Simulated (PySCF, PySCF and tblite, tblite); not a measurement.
# C4H6F2SSe: a path driven as ring inversion, and NMR exchange, part 2 of 2

PySCF and tblite. Atoms count from 0. The steps go on from the part before.

## 8. Shieldings, saddle of leg 1: PBE0/pcSseg-1

What the job is given:

```
{"job": {"kind": "nmr", "xc": "PBE0", "basis": "pcSseg-1", "pop": false}, "charge": 0, "multiplicity": 1}
F     -2.147835     0.295835     1.551706
C     -1.540015    -0.208455     0.455841
F     -2.512509    -0.380551    -0.474264
C     -0.481311     0.763456    -0.045185
C      0.180365     0.264283    -1.326149
S      1.889480    -0.359477    -1.081657
C      1.832642    -0.515351     0.715706
Se     0.836354     1.026843     1.413111
H     -1.147652    -1.204389     0.712550
H     -0.968878     1.730154    -0.205877
H     -0.409862    -0.542694    -1.762838
H      0.273537     1.065307    -2.057967
H      2.853181    -0.490809     1.092063
H      1.342503    -1.444152     1.012961
```

The program printed:

```text
coarse grid: 59800 points
cycle   1  E = -3154.2739258221  dE =  5.096e-02  |g| = 9.267e-01  |ddm| = 3.636e+00
cycle   2  E = -3154.2093099069  dE =  6.462e-02  |g| = 1.032e+00  |ddm| = 1.024e+00
cycle   3  E = -3154.3529813641  dE = -1.437e-01  |g| = 1.909e-01  |ddm| = 6.974e-01
cycle   4  E = -3154.3580895029  dE = -5.108e-03  |g| = 4.975e-02  |ddm| = 1.312e-01
cycle   5  E = -3154.3584016506  dE = -3.121e-04  |g| = 1.508e-02  |ddm| = 5.241e-02
cycle   6  E = -3154.3584629163  dE = -6.127e-05  |g| = 2.806e-03  |ddm| = 1.923e-02
cycle   7  E = -3154.3584645306  dE = -1.614e-06  |g| = 9.199e-04  |ddm| = 3.448e-03
final grid: 125096 points
cycle   8  E = -3154.3585222167  dE =  2.676e-08  |g| = 1.289e-03  |ddm| = 3.435e-03
cycle   9  E = -3154.3585218197  dE =  3.970e-07  |g| = 1.886e-03  |ddm| = 2.833e-03
cycle  10  E = -3154.3585225581  dE = -7.384e-07  |g| = 1.415e-04  |ddm| = 1.666e-03
cycle  11  E = -3154.3585225632  dE = -5.050e-09  |g| = 2.129e-05  |ddm| = 1.697e-04
cycle  12  E = -3154.3585225633  dE = -8.004e-11  |g| = 6.320e-06  |ddm| = 2.307e-05
converged SCF energy = -3154.3585225633

GIAO shielding tensors (ppm)
atom      isotropic    diamagn.    paramagn.     s11        s22        s33       span
  0 F      296.818     470.526    -173.708    193.447    327.800    369.206    175.759
  1 C       65.389     241.958    -176.569     42.970     74.405     78.792     35.822
  2 F      310.312     471.455    -161.143    226.073    343.007    361.855    135.782
  3 C      123.497     248.351    -124.854     74.107    145.274    151.110     77.004
  4 C      145.881     247.200    -101.318     94.424    169.964    173.257     78.833
  5 S      393.327    1053.531    -660.204     98.412    438.693    642.877    544.465
  6 C      142.873     249.984    -107.111     98.000    156.615    174.005     76.005
  7 Se    1207.236    2996.840   -1789.604    579.050   1163.602   1879.055   1300.005
  8 H       26.047      28.335      -2.288     23.374     26.201     28.567      5.194
  9 H       27.594      29.801      -2.206     24.025     25.103     33.656      9.631
 10 H       28.302      29.042      -0.740     21.194     28.210     35.502     14.307
 11 H       28.206      28.632      -0.426     21.558     26.597     36.464     14.906
 12 H       28.089      28.571      -0.482     21.813     25.297     37.157     15.344
 13 H       27.501      29.347      -1.845     20.128     26.001     36.374     16.246
```

It took 39 s on 1 thread of Arm Neoverse V1, shared host; peak memory 0.83 GiB.

Key values: HOMO -6.59 eV, LUMO -0.81 eV; dipole 1.02 D.

The fields below are evaluated on a grid from the run's orbitals.

Frontier orbitals at PBE0/pcSseg-1, with the share of their density that lies nearest to each atom:

```
orbital  energy (eV)                                    lies on
   HOMO        -6.59                          Se7 47 %; S5 39 %
   LUMO        -0.81  Se7 43 %; S5 15 %; C3, C6 about 10 % each
```

ELF in a plane through or near 5 of the atoms.

Ten even steps from '0' (0.00) to '9' (1.00):
```
0000000000000000000000000000
0000000000000000000000000000
0000000000000000000000000000
0000000000000000000000000000
0000000000012200134320000000
0000000000124400478863000000
0000044211124400376784000000
0001799955543301368741000000
0003999952763225534200000000
0001699843641357983233100000
0000012367510464651244100000
0000001576555788410021000000
0000016883577225200000000000
0000037999755887200000000000
0000026898514999410000000000
0000002453002999400000000000
0000000110000686100000000000
0000000000000000000000000000
0000000000000000000000000000
0000000000000000000000000000
```
The map spans 11.2 Å across and 9.8 Å up, centred on the molecule. Atoms in the plane (x, y in Å): F0 (2.0, 1.7), C4 (0.0, -1.4), C6 (-2.0, 0.5), H11 (0.1, -2.3), H12 (-3.0, 0.7).

log10 of the density (e/Å³) in the same plane.

Ten even steps from ' ' (-4.0) to '@' (1.0):
```
                                                        
                                                        
                                                        
                ..::::::::::::::----==----..            
            ..::::--------------==++++++++--..          
      ....::----====++++++++==++**##%%%%**++--..        
      ::--====++++++++**++++++++##%%@@@@##++--..        
    ..--==++############********##%%%%%%##++--..        
    ..--==**%%%%%%%%####******##%%%%%%##**++--::        
    ..--==**####%%%%####****##%%%%%%##****++==::..      
    ..::--++****######****##%%%%####******++==::        
      ::--==++**##########%%%%%%##**++++++==--..        
      ::--==++##%%%%######%%%%##**++======--::          
      ::--==++**##########%%%%##**++--::..              
      ..::--++++**********##%%##++==--::                
        ..::--====++====++****++==--::..                
          ..::----------====++==--::..                  
              ..........::::::::....                    
                            ..                          
                                                        
```
The map spans 11.2 Å across and 9.8 Å up, centred on the molecule. Atoms in the plane (x, y in Å): F0 (2.0, 1.7), C4 (0.0, -1.4), C6 (-2.0, 0.5), H11 (0.1, -2.3), H12 (-3.0, 0.7).

On the surface of density 0.002 e/bohr³ the electrostatic potential runs from -0.89 V near S5 to 1.41 V near H8.

## 9. Shieldings, end: PBE0/pcSseg-1

What the job is given:

```
{"job": {"kind": "nmr", "xc": "PBE0", "basis": "pcSseg-1", "pop": false}, "charge": 0, "multiplicity": 1}
F     -2.391446     0.602474     1.448898
C     -1.870188     0.031678     0.338737
F     -2.710237     0.333013    -0.680857
C     -0.482569     0.583877     0.078668
C      0.171934    -0.043068    -1.139266
S      1.950423     0.317134    -1.087147
C      2.142615    -0.395422     0.554021
Se     0.632795     0.221774     1.693546
H     -1.887592    -1.060282     0.479550
H     -0.550177     1.671638    -0.028300
H      0.039020    -1.127393    -1.145942
H     -0.225200     0.377717    -2.061892
H      3.079715    -0.054158     0.986512
H      2.122030    -1.484345     0.496256
```

The program printed:

```text
coarse grid: 59800 points
cycle   1  E = -3154.2798809533  dE =  5.238e-02  |g| = 9.224e-01  |ddm| = 3.651e+00
cycle   2  E = -3154.2164428545  dE =  6.344e-02  |g| = 1.024e+00  |ddm| = 1.008e+00
cycle   3  E = -3154.3579398269  dE = -1.415e-01  |g| = 1.915e-01  |ddm| = 6.972e-01
cycle   4  E = -3154.3630883338  dE = -5.149e-03  |g| = 4.819e-02  |ddm| = 1.348e-01
cycle   5  E = -3154.3633848535  dE = -2.965e-04  |g| = 1.622e-02  |ddm| = 5.333e-02
cycle   6  E = -3154.3634566384  dE = -7.178e-05  |g| = 2.621e-03  |ddm| = 2.021e-02
cycle   7  E = -3154.3634580360  dE = -1.398e-06  |g| = 8.899e-04  |ddm| = 3.380e-03
final grid: 125096 points
cycle   8  E = -3154.3634870720  dE =  1.222e-07  |g| = 1.239e-03  |ddm| = 2.275e-03
cycle   9  E = -3154.3634866592  dE =  4.128e-07  |g| = 1.846e-03  |ddm| = 2.675e-03
cycle  10  E = -3154.3634873977  dE = -7.385e-07  |g| = 1.228e-04  |ddm| = 1.594e-03
cycle  11  E = -3154.3634874012  dE = -3.543e-09  |g| = 2.266e-05  |ddm| = 1.273e-04
cycle  12  E = -3154.3634874013  dE = -9.504e-11  |g| = 5.118e-06  |ddm| = 2.458e-05
converged SCF energy = -3154.3634874013

GIAO shielding tensors (ppm)
atom      isotropic    diamagn.    paramagn.     s11        s22        s33       span
  0 F      289.325     471.016    -181.691    166.817    332.328    368.830    202.013
  1 C       62.746     241.047    -178.301     44.018     66.757     77.462     33.443
  2 F      297.851     471.048    -173.197    213.196    326.807    353.549    140.353
  3 C      120.073     248.666    -128.594     63.560    137.969    158.688     95.128
  4 C      141.337     247.804    -106.467    106.926    155.409    161.676     54.750
  5 S      408.024    1054.130    -646.106    171.407    402.986    649.680    478.272
  6 C      142.575     250.307    -107.732     95.550    158.935    173.241     77.691
  7 Se    1282.644    2997.163   -1714.519    782.759   1127.623   1937.550   1154.790
  8 H       25.692      27.984      -2.292     23.689     25.173     28.214      4.525
  9 H       27.325      29.828      -2.503     23.291     25.532     33.152      9.862
 10 H       29.151      29.819      -0.668     23.023     28.459     35.970     12.947
 11 H       28.444      28.859      -0.414     21.993     27.074     36.266     14.272
 12 H       28.066      28.808      -0.742     21.751     25.578     36.868     15.118
 13 H       27.444      29.310      -1.866     19.660     26.123     36.550     16.890
```

It took 31 s on 1 thread of Arm Neoverse V1, shared host; peak memory 0.83 GiB.

This run: HOMO -6.69 eV, LUMO -0.78 eV; dipole 2.10 D.

## 10. Barriers, rates and exchange

What the job is given:

```
{"job": {"smiles": "FC(F)C1CSC[Se]1", "charge": 0, "mult": 1, "motion": "ring", "what": "5-membered ring", "atoms": [3, 4, 5, 6, 7], "ring": [3, 4, 5, 6, 7], "study": "path", "level": {"kind": "nmr", "xc": "PBE0", "basis": "pcSseg-1"}, "fields": [100, 600, 900], "first": 1, "seed": 818, "kind": "path"}, "charge": 0, "multiplicity": 1}
F     -2.368191     0.253759     1.458044
C     -1.753893    -0.185270     0.336451
F     -2.664362    -0.084542    -0.663701
C     -0.537959     0.676814     0.041219
C      0.222330     0.181898    -1.176026
S      1.167789    -1.301964    -0.718520
C      1.998738    -0.461141     0.638150
Se     0.644519     0.598442     1.641455
H     -1.509683    -1.249750     0.469665
H     -0.868663     1.711885    -0.089607
H     -0.459197    -0.093017    -1.980515
H      0.923858     0.937524    -1.531935
H      2.762150     0.213365     0.249736
H      2.441887    -1.198477     1.303420
```

The program printed:

```text
stationary points (kcal/mol above the start)
  n  kind          group   xTB      DFT    lowest mode
  0  minimum      C1       0.00     0.00      62.8
  1  saddle       C1       3.42     4.32     -48.0
  2  minimum      C1       1.06     1.38      54.1

GFN2-xTB energies: T/K, barrier G, reaction G (kcal/mol), k forward, k back (1/s)
 150.00     3.45     0.99   2.95e+07   8.15e+08
 200.00     3.53     0.97   5.73e+08   6.55e+09
 250.00     3.63     0.95   3.49e+09   2.34e+10
 298.15     3.73     0.92   1.14e+10   5.43e+10
 350.00     3.85     0.90   2.87e+10   1.05e+11
 400.00     3.98     0.88   5.61e+10    1.7e+11
 500.00     4.24     0.84   1.46e+11    3.4e+11

PBE0/pcSseg-1 + D3(BJ) energies: T/K, barrier G, reaction G (kcal/mol), k forward, k back (1/s)
 150.00     4.35     1.31   1.43e+06   1.14e+08
 200.00     4.44     1.28   5.94e+07    1.5e+09
 250.00     4.53     1.26    5.7e+08   7.22e+09
 298.15     4.63     1.24   2.49e+09   2.02e+10
 350.00     4.75     1.22   7.85e+09   4.52e+10
 400.00     4.88     1.20   1.81e+10   8.13e+10
 500.00     5.14     1.16   5.88e+10   1.88e+11
```

Barriers by level (kcal/mol; entropies in cal/(mol K)). Zero-point and thermal terms come from xTB in every row. ΔG‡ leaves symmetry out; the rate counts one path; effective ΔG‡, where given, is the barrier that would give that rate by Eyring's equation alone:

```
                 level   ΔE‡  with zero-point   ΔH‡   ΔS‡  ΔG‡ (298 K)  ΔE of reaction  k at 298 K (1/s)  effective ΔG‡
              GFN2-xTB  3.41             3.29  2.83  -3.0         3.73            1.07           1.1e+10           3.73
PBE0/pcSseg-1 + D3(BJ)  4.32             4.19  3.73  -3.0         4.63            1.38           2.5e+09           4.63
```

Sites that the driver pairs across this motion, and where their lines would merge (no couplings; faster rotations or exchange between molecules can average them sooner):

```
nucleus        sites: shielding (ppm)  proton frequency (MHz)  spread (Hz)  coalescence (K)  lines at 298 K
    19F    F0: 323.0; F0 (end): 289.3                     900        28521        not given               –
    19F    F2: 307.1; F2 (end): 297.9                     900         7793        not given               –
   77Se    Se7: 1306; Se7 (end): 1283                     900         4047        not given               –
    13C    C3: 123.7; C3 (end): 120.1                     900          823        not given               –
     1H  H10: 28.28; H10 (end): 29.15                     900          783        not given               –
     1H  H13: 27.93; H13 (end): 27.44                     900          441        not given               –
     1H  H12: 27.60; H12 (end): 28.07                     900          418        not given               –
     1H    H9: 27.71; H9 (end): 27.32                     900          348        not given               –
```

A dash: the driver gave no coalescence for this row (it judged the minor form too scarce).

Rows that set an atom against itself at the end compare its shielding in the two forms.

## 11. What came out

The summary covers parts 1 to 2.

```
                        quantity                             value
barrier (PBE0/pcSseg-1 + D3(BJ))  ΔE‡ 4.3, ΔG‡(298 K) 4.6 kcal/mol
              barrier (GFN2-xTB)                  ΔE‡ 3.4 kcal/mol
                   rate at 298 K                       2.5e+09 s⁻¹
                 end of the path       1.4 kcal/mol from the start
```

A saddle search ended well below the top of its band, so the motion through it may differ from the one first driven. DFT puts the top 4.3 kcal/mol above the start (xTB: 3.4); the rate from the DFT barrier is 2.5e+09 s⁻¹ at 298 K. An error of 1.4 kcal/mol changes that rate tenfold.
